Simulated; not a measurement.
# ZrCdF6: further runs on a relaxed guess, part 2 of 3

Aim: for this structure of ZrCdF6, see whether it has a gap, which orbitals make up the states near it and how charge is shared, tighten the relaxation, compute its phonons and get its elastic tensor.

DFT PBE, scalar-relativistic, plane waves, PAW.

## (3) A stricter relaxation, on the response runs' mesh and smearing

The input, input.yaml:

```yaml
crystal:
  lattice:
    - [0.0, 4.2769167242, 4.2769167242]
    - [4.2769167242, 0.0, 4.2769167242]
    - [4.2769167242, 4.2769167242, 0.0]
  atoms:
    - { symbol: Zr, position: [0.5, 0.5, 0.5] }
    - { symbol: Cd, position: [0.0, 0.0, 0.0] }
    - { symbol: F, position: [0.7366601151, 0.2633398849, 0.2633398849] }
    - { symbol: F, position: [0.2633398849, 0.7366601151, 0.7366601151] }
    - { symbol: F, position: [0.2633398849, 0.7366601151, 0.2633398849] }
    - { symbol: F, position: [0.7366601151, 0.2633398849, 0.7366601151] }
    - { symbol: F, position: [0.2633398849, 0.2633398849, 0.7366601151] }
    - { symbol: F, position: [0.7366601151, 0.7366601151, 0.2633398849] }
basis:
  ecutwfc: 420
kpoints:
  mp_grid: { grid: [6, 6, 6] }
hamiltonian:
  xc: pbe
scf:
  occupations: { method: fixed }
output:
  forces: true
  stress: true
  eigenvalues: true
relax:
  adjacent_minimum: "off"
  f_tol: 0.001
  max_steps: 60
  cell: { stress_tol: 0.01 }
```

On the command line:

```console
> dft run input.yaml --threads 1 --pin off --max-ram 2048MiB --backend cpu --events-out ev --progress --plain --runs-dir out
```

The program printed:

```text
Warning: RAYON_NUM_THREADS=1 ignored (pool sized by the plan → 1); use --threads N
Engine: dft, x86_64-unknown-linux-gnu
Pseudopotentials: kind: paw
Pseudopotential: Zr, paw, valence charge 12, recommended cutoff 420 eV (normal), Zr.paw
Pseudopotential: Cd, paw, valence charge 20, recommended cutoff 420 eV (normal), Cd.paw
Pseudopotential: F, paw, valence charge 7, recommended cutoff 420 eV (normal), F.paw
Functional definition: PBE
  parameter kappa = 0.804
  parameter beta = 0.06672455060314922
  exchange = pbe_x(kappa = kappa, mu = beta*pi^2/3)
  correlation = pbe_c(beta = beta)
Crystal: 8 atoms, lattice volume = 156.467 Å³
Basis set: ecut = 420 eV, 3119 PW (Γ), exchange–correlation on 90×90×90 points (8 copies of the dense FFT grid, shifted against one another)
Bands: 45, of which v1, the nominal top of the filled ones, is band 37 counted from 1 (36 counted from 0)
Symmetry: 48 space group operations
Space group: Fm-3m (ITA 225), of the structure as read, at distance tolerance 5.4e-5 Å
k-points: 16 of 216
Non-local potential: Zr, projectors of the file, l = 0: 3, l = 1: 2, l = 2: 2, l = 3: 2
Non-local potential: Cd, projectors of the file, l = 0: 3, l = 1: 2, l = 2: 2, l = 3: 1
Non-local potential: F, projectors of the file, l = 0: 2, l = 1: 2, l = 2: 1
PAW form: soft (Blöchl's): semilocal exchange-correlation on the pseudo side does not see the compensation charge
PAW one-centre angular grid: Zr, 590 points (default); XC on 64 Gauss nodes
PAW one-centre angular grid: Cd, 590 points (default); XC on 64 Gauss nodes
PAW one-centre angular grid: F, 110 points (default); XC on 64 Gauss nodes
Initial density: superposition of atomic densities (neutral atoms: chi_scale 0, normalization atom), corrected by the library's trained network
Initial wavefunctions: pseudopotential atomic-orbital guess
Functional: x = pbe(κ = 0.804, μ = 0.2195149727645171), c = pbe(β = 0.06672455060314922)
SCF iter   1: F=—  HF=-17297.280985 eV  |F-HF|=—  |Δ(HF+E_count)|=         —  Δρ=9.05e-4  dr2=8.79e-4  ethr=1.77e-3  ⟨swp⟩=4.1  Hψ=2327  notcnv=0  defer=63
preconditioner: auto → Resta (q_TF=auto, 2.408 Å⁻¹)  ε∞=3.2  [insulator: Δε(μ)=6.023 eV  Ē_g=15.883 eV  n_scr=26 (ndim 8)  ℏωp=23.7 eV  f_vac=0.360  ε∞_Penn≈3.2]
SCF iter   2: F=—  HF=-17297.282837 eV  |F-HF|=—  |Δ(HF+E_count)|=   1.85e-3  Δρ=5.57e-4  dr2=2.89e-4  ethr=1.19e-6  ⟨swp⟩=2.9  Hψ=1483  notcnv=0  defer=93
SCF iter   3: F=—  HF=-17297.282858 eV  |F-HF|=—  |Δ(HF+E_count)|=   2.12e-5  Δρ=2.42e-4  dr2=9.79e-5  ethr=3.90e-7  ⟨swp⟩=2.0  Hψ=928  notcnv=0  defer=65
SCF iter   4: F=—  HF=-17297.283042 eV  |F-HF|=—  |Δ(HF+E_count)|=   1.84e-4  Δρ=1.17e-4  dr2=2.15e-5  ethr=1.32e-7  ⟨swp⟩=2.0  Hψ=752  notcnv=0  defer=64
SCF iter   5: F=—  HF=-17297.283043 eV  |F-HF|=—  |Δ(HF+E_count)|=   2.98e-7  Δρ=4.00e-5  dr2=2.23e-6  ethr=2.91e-8  ⟨swp⟩=2.3  Hψ=941  notcnv=0  defer=65
SCF iter   6: F=-17297.283041 eV  HF=-17297.283041 eV  |F-HF|=9.45e-8  |Δ(HF+E_count)|=   1.37e-6  Δρ=3.87e-6  dr2=3.75e-8  ethr=1.35e-10  ⟨swp⟩=10.2  Hψ=3745  notcnv=0
SCF 1 converged in 6 iterations: F = -17297.283041 eV  dr2 = 3.75e-8
relax step   1: F+E_penalty+E_count = -17297.28304127 eV  Δ(F+E_penalty+E_count) = +0.000e0 eV  max|allowed force component| = 4.067e-4 eV/Å  Δτ_max = 0.0000 Å  P = +0.003 GPa  Ω = 156.467 Å³  (6 SCF iters, dr2 threshold 1.00e-7 eV, accepted)
Initial density: handed on by an earlier stage of this run
Initial wavefunctions: pseudopotential atomic-orbital guess (no wavefunctions were taken with the density)
iter 1 solved again at ethr=9.78e-8 eV; its pass at ethr=3.10e-3 eV (dr2=7.24e-5 eV) is discarded
SCF iter   1: F=—  HF=-17297.282881 eV  |F-HF|=—  |Δ(HF+E_count)|=         —  Δρ=4.44e-6  dr2=3.66e-8  ethr=9.78e-8  ⟨swp⟩=3.0  Hψ=4193  notcnv=0  defer=93
preconditioner: auto → Resta (q_TF=auto, 2.408 Å⁻¹)  ε∞=3.2  [insulator: Δε(μ)=6.012 eV  Ē_g=15.877 eV  n_scr=26 (ndim 8)  ℏωp=23.7 eV  f_vac=0.362  ε∞_Penn≈3.2]
SCF iter   2: F=—  HF=-17297.283041 eV  |F-HF|=—  |Δ(HF+E_count)|=   1.61e-4  Δρ=2.22e-6  dr2=1.54e-8  ethr=4.94e-11  ⟨swp⟩=3.0  Hψ=1711  notcnv=0  defer=65
SCF iter   3: F=—  HF=-17297.283041 eV  |F-HF|=—  |Δ(HF+E_count)|=   3.55e-8  Δρ=1.48e-6  dr2=2.94e-9  ethr=2.09e-11  ⟨swp⟩=2.0  Hψ=895  notcnv=0  defer=65
SCF iter   4: F=—  HF=-17297.283041 eV  |F-HF|=—  |Δ(HF+E_count)|=   6.94e-9  Δρ=7.85e-7  dr2=5.86e-10  ethr=3.98e-12  ⟨swp⟩=2.1  Hψ=1091  notcnv=0  defer=65
SCF iter   5: F=—  HF=-17297.283041 eV  |F-HF|=—  |Δ(HF+E_count)|=  3.67e-10  Δρ=3.82e-7  dr2=9.14e-11  ethr=1.00e-12  ⟨swp⟩=2.0  Hψ=998  notcnv=0  defer=65
SCF iter   6: F=—  HF=-17297.283041 eV  |F-HF|=—  |Δ(HF+E_count)|=  8.73e-11  Δρ=1.15e-7  dr2=1.11e-11  ethr=1.00e-12  ⟨swp⟩=1.2  Hψ=667  notcnv=0  defer=65
SCF iter   7: F=-17297.283041 eV  HF=-17297.283041 eV  |F-HF|=0.00e0  |Δ(HF+E_count)|=  1.46e-11  Δρ=3.66e-8  dr2=9.06e-13  ethr=1.00e-12  ⟨swp⟩=11.6  Hψ=3731  notcnv=0
SCF 2 converged in 7 iterations: F = -17297.283041 eV  dr2 = 9.06e-13
relax step   2: F+E_penalty+E_count = -17297.28304128 eV  Δ(F+E_penalty+E_count) = -1.242e-8 eV  max|allowed force component| = 4.576e-4 eV/Å  Δτ_max = 0.0000 Å  P = +0.003 GPa  Ω = 156.467 Å³  stress off target by 3.07e-3 GPa  SCF on the basis re-selected at this cell (its energy is not comparable with the rows above)  (7 SCF iters)
basis re-selected at this cell: Δ(F+E_penalty+E_count) = -1.242e-8 eV, ΔP = +0.000 GPa vs the last step (what re-selecting the basis moved, of the pressure what is left beyond the Pulay correction that the steps carried, after the strain that the cell walked since its last selection, with what the two solves' SCF thresholds leave and, on support functions, any second-order correction that the steps lacked; it is no measure of the basis error at this ecutwfc). This SCF's stress stands 3.07e-3 GPa from its target on what of the cell is left free (relax.cell.stress_tol is 1.00e-2 GPa) and its largest allowed force component is 4.58e-4 eV/Å (relax.f_tol is 1.00e-3 eV/Å): within both
SCF converged after 7 iterations
Free energy (F): -17297.283041 eV
Harris-Foulkes:  -17297.283041 eV  (|F-HF|=0.00e0)
Internal energy: -17297.283041 eV  (E = F + TS)
E sigma→0 (E₀):  -17297.283041 eV
Fermi energy:    -0.527637 eV
--- Per-component energies (eV) ---
  E_band       = -1145.824710
  E_kinetic    = 2073.470643
  E_local      = -10431.003233  (includes V_loc(G=0)·N_el)
  E_nonlocal   = 552.335588
  E_hartree    = 4351.172930
  E_xc         = -814.889937
  E_vxc        = -1022.705379  (∫ρ·V_xc dr)
  E_paw        = -8242.338530  (= ΣΔE_a)
  E_vpaw       = -1020.280655  (= ΣTr[D̂ρ^β])
  E_aug_tail   = 0.012496  (compensation charges beyond the density's cutoff)
  E_ewald      = -4786.042999
  E_smearing   = -0.000000  (= −TS)
  E_closure    = -0.000000  (closes the sum)
  Σ components = -17297.283041   (vs F -17297.283041, Δ=0.00e0)
--- Forces (eV/Å), atoms counted from 1 ---
  atom   1  Zr     0.00000000    -0.00000000    -0.00000000
  atom   2  Cd    -0.00000000     0.00000000     0.00000000
  atom   3  F     -0.00045763     0.00000000     0.00000000
  atom   4  F      0.00045763    -0.00000000    -0.00000000
  atom   5  F     -0.00000000    -0.00045763    -0.00000000
  atom   6  F      0.00000000     0.00045763     0.00000000
  atom   7  F     -0.00000000     0.00000000    -0.00045763
  atom   8  F      0.00000000    -0.00000000     0.00045763
  max |Σ_I F_I| component: 1.46e-18 eV/Å
--- Stress (GPa, compression-positive) ---
        0.003075      -0.000000      -0.000000
       -0.000000       0.003075       0.000000
       -0.000000       0.000000       0.003075
  P = ⅓ Tr σ = 0.0031 GPa (0.031 kbar)
--- Band table (eV; the first three rows and the last of 16) ---
  k-point 0: bands = ["-98.3925", "-59.5017", "-59.5017", "-59.5017", "-46.6950", "-25.2058", "-25.2058", "-25.2058", "-20.4037", "-20.2917", "-20.2917", "-19.4877", "-19.4877", "-19.4877", "-5.3659", "-5.3659", "-4.5727", "-4.5727", "-4.5727", "-3.8936", "-2.2222", "-2.2222", "-2.2222", "-2.2119", "-2.2119", "-2.2119", "-1.8418", "-1.8418", "-1.1823", "-1.1823", "-1.1823", "-1.1070", "-1.1070", "-1.1070", "-0.6321", "-0.6321", "-0.6321", "5.4842", "6.4346", "6.4346", "6.4346", "9.6644", "10.2471", "10.2471", "11.0431"]
  k-point 1: bands = ["-98.3925", "-59.5017", "-59.5017", "-59.5017", "-46.6950", "-25.2070", "-25.2058", "-25.2058", "-20.3814", "-20.2928", "-20.2928", "-19.5114", "-19.4869", "-19.4869", "-5.2916", "-5.2916", "-4.5630", "-4.5609", "-4.5609", "-3.7847", "-2.7121", "-2.7121", "-2.4024", "-2.2140", "-2.2140", "-2.1409", "-1.5234", "-1.5234", "-1.2593", "-1.1175", "-1.1175", "-1.0822", "-1.0226", "-1.0226", "-0.6736", "-0.6736", "-0.6589", "5.7117", "6.4255", "6.4415", "6.4415", "9.4561", "9.9854", "9.9854", "10.8496"]
  k-point 2: bands = ["-98.3925", "-59.5017", "-59.5017", "-59.5017", "-46.6950", "-25.2093", "-25.2057", "-25.2057", "-20.3329", "-20.2950", "-20.2950", "-19.5628", "-19.4852", "-19.4852", "-5.1095", "-5.1095", "-4.5432", "-4.5370", "-4.5370", "-3.4833", "-3.2749", "-3.2749", "-2.6771", "-2.2279", "-2.2279", "-2.2103", "-1.3665", "-1.3471", "-1.3471", "-1.1166", "-1.1166", "-1.0198", "-0.7867", "-0.7867", "-0.7258", "-0.6770", "-0.6770", "6.2449", "6.4197", "6.4541", "6.4541", "8.9112", "9.6026", "9.6026", "10.4215"]
  k-point 15: bands = ["-98.3925", "-59.5017", "-59.5017", "-59.5017", "-46.6950", "-25.2071", "-25.2069", "-25.2066", "-20.3667", "-20.2994", "-20.2912", "-19.5101", "-19.4912", "-19.4902", "-5.2955", "-5.2079", "-4.5557", "-4.5196", "-4.5065", "-4.0759", "-3.0785", "-2.3014", "-2.2419", "-2.0440", "-2.0175", "-1.9551", "-1.5368", "-1.4574", "-1.3892", "-1.3766", "-1.2666", "-1.1357", "-1.1102", "-0.9595", "-0.8036", "-0.7927", "-0.6997", "6.0091", "6.4495", "6.4871", "6.5205", "9.2310", "9.5595", "9.8090", "10.5967"]
--- Relaxed structure (1 steps of the walk, 1 accepted, 1 SCFs on fresh bases) ---
  F+E_penalty+E_count = -17297.28304128 eV   max|allowed force component| = 4.576e-4 eV/Å   (the final SCF, on the basis selected at the relaxed cell)
  cell:  # Å, volume = 156.4669 Å³
    - [0.0, 4.2769167242, 4.2769167242]
    - [4.2769167242, 0.0, 4.2769167242]
    - [4.2769167242, 4.2769167242, 0.0]
  atoms:
    - { symbol: Zr, position: [0.5, 0.5, 0.5] }
    - { symbol: Cd, position: [0.0, 0.0, 0.0] }
    - { symbol: F, position: [0.7366601151000001, 0.2633398849, 0.26333988489999993] }
    - { symbol: F, position: [0.26333988490000004, 0.7366601151, 0.7366601150999998] }
    - { symbol: F, position: [0.2633398849, 0.7366601151000001, 0.26333988489999993] }
    - { symbol: F, position: [0.7366601151, 0.26333988490000004, 0.7366601150999998] }
    - { symbol: F, position: [0.2633398849, 0.2633398849, 0.7366601151000001] }
    - { symbol: F, position: [0.7366601151, 0.7366601151, 0.26333988490000004] }
```

Wall time 16 s (1 thread of Intel Xeon Platinum 8259CL at 2.50GHz (Skylake/Cascade Lake), shared host); peak memory 0.53 GiB.

The steps of the relaxation:

```csv
step,E - E(step 1) (eV/cell),largest force component (eV/Å),pressure (GPa),volume (Å³)
1,0.0000,0.0004,0.00,156.47
2,0.0000,0.0005,0.00,156.47
```

Step 1 is the start. Step 2 repeats the geometry before it on a plane-wave basis chosen anew for that cell, so its energy need not be comparable with the rows above.

Lengths and angles in the start's conventional setting:

|  | before | after | change |
| --- | --- | --- | --- |
| a (Å) | 8.554 | 8.554 | 0.0 % |
| b (Å) | 8.554 | 8.554 | 0.0 % |
| c (Å) | 8.554 | 8.554 | 0.0 % |
| volume (Å³/atom) | 19.56 | 19.56 | 0.0 % |
| shortest distance (Å) | 2.024 | 2.024 | 0.0 % |
| space group (0.01 Å) | Fm-3m | Fm-3m | same |

Forces and stress were held to the start's 48 operations: a distortion of lower symmetry was not tested.

## (4) Zone-centre modes

Changes to input.yaml since step 3:

```diff
@@ -23,9 +23,7 @@
 output:
-  forces: true
-  stress: true
   eigenvalues: true
-relax:
-  adjacent_minimum: "off"
-  f_tol: 0.001
-  max_steps: 60
-  cell: { stress_tol: 0.01 }
+phonons:
+  method: dfpt
+  dielectric: true
+  rigid_motions: translations
+  eigenvectors: true
```

On the command line:

```console
> dft run input.yaml --threads 1 --pin off --max-ram 2048MiB --backend cpu --events-out ev --progress --plain --runs-dir out
```

The program printed:

```text
Warning: RAYON_NUM_THREADS=1 ignored (pool sized by the plan → 1); use --threads N
[... 10 set-up lines as earlier in the session ...]
Crystal: 8 atoms, lattice volume = 156.467 Å³
Basis set: ecut = 420 eV, 3119 PW (Γ), exchange–correlation on 90×90×90 points (8 copies of the dense FFT grid, shifted against one another)
Bands: 45, of which v1, the nominal top of the filled ones, is band 37 counted from 1 (36 counted from 0)
[... 1 set-up line as earlier in the session ...]
k-points: 68 of 216 (irreducible under 2 space group operations, time reversal used)
[... 10 set-up lines as earlier in the session ...]
SCF iter   1: F=—  HF=-17297.281029 eV  |F-HF|=—  |Δ(HF+E_count)|=         —  Δρ=9.04e-4  dr2=8.78e-4  ethr=1.77e-3  ⟨swp⟩=4.1  Hψ=9921  notcnv=0  defer=270
preconditioner: auto → Resta (q_TF=auto, 2.408 Å⁻¹)  ε∞=3.2  [insulator: Δε(μ)=6.023 eV  Ē_g=15.883 eV  n_scr=26 (ndim 8)  ℏωp=23.7 eV  f_vac=0.360  ε∞_Penn≈3.2]
SCF iter   2: F=—  HF=-17297.282882 eV  |F-HF|=—  |Δ(HF+E_count)|=   1.85e-3  Δρ=5.55e-4  dr2=2.87e-4  ethr=1.19e-6  ⟨swp⟩=2.9  Hψ=6353  notcnv=0  defer=404
SCF iter   3: F=—  HF=-17297.282890 eV  |F-HF|=—  |Δ(HF+E_count)|=   7.80e-6  Δρ=2.41e-4  dr2=9.76e-5  ethr=3.88e-7  ⟨swp⟩=2.0  Hψ=3920  notcnv=0  defer=278
SCF iter   4: F=—  HF=-17297.282911 eV  |F-HF|=—  |Δ(HF+E_count)|=   2.14e-5  Δρ=1.17e-4  dr2=2.15e-5  ethr=1.32e-7  ⟨swp⟩=2.0  Hψ=3110  notcnv=0  defer=272
SCF iter   5: F=—  HF=-17297.282919 eV  |F-HF|=—  |Δ(HF+E_count)|=   7.43e-6  Δρ=3.95e-5  dr2=2.20e-6  ethr=2.90e-8  ⟨swp⟩=2.4  Hψ=4163  notcnv=0  defer=272
SCF iter   6: F=—  HF=-17297.283041 eV  |F-HF|=—  |Δ(HF+E_count)|=   1.23e-4  Δρ=3.85e-6  dr2=3.54e-8  ethr=2.98e-9  ⟨swp⟩=2.0  Hψ=3878  notcnv=0  defer=272
SCF iter   7: F=—  HF=-17297.283041 eV  |F-HF|=—  |Δ(HF+E_count)|=   7.25e-8  Δρ=2.39e-6  dr2=5.18e-9  ethr=4.79e-11  ⟨swp⟩=2.0  Hψ=4512  notcnv=0  defer=272
SCF iter   8: F=—  HF=-17297.283041 eV  |F-HF|=—  |Δ(HF+E_count)|=   5.69e-9  Δρ=7.58e-7  dr2=5.60e-10  ethr=7.00e-12  ⟨swp⟩=2.1  Hψ=5122  notcnv=0  defer=272
SCF iter   9: F=-17297.283041 eV  HF=-17297.283041 eV  |F-HF|=6.18e-11  |Δ(HF+E_count)|=  9.24e-10  Δρ=8.76e-8  dr2=1.06e-11  ethr=1.00e-12  ⟨swp⟩=12.6  Hψ=17966  notcnv=0
SCF 1 converged in 9 iterations: F = -17297.283041 eV  dr2 = 1.06e-11
NSCF: frozen V_eff on 3 k-points
DFPT response loops at Γ: preconditioner auto → none (the input reference at scf.mixing.eps_inf says where Resta's filter doesn't serve); β = 0.50; Broyden in place of MSR1
the run's response loops start from zero, take more passes and end by a threshold: the memory limit or budget leaves too little room for the subspace of the ground state's own states beside the solves, or none could be made (phonons.method)
```

Run time: 9 min. Hardware: 1 thread of Intel Xeon Platinum 8259CL at 2.50GHz (Skylake/Cascade Lake), shared host.

The run hit its time limit, so its numbers aren't used.

(Part 2 of 3 ends here.)
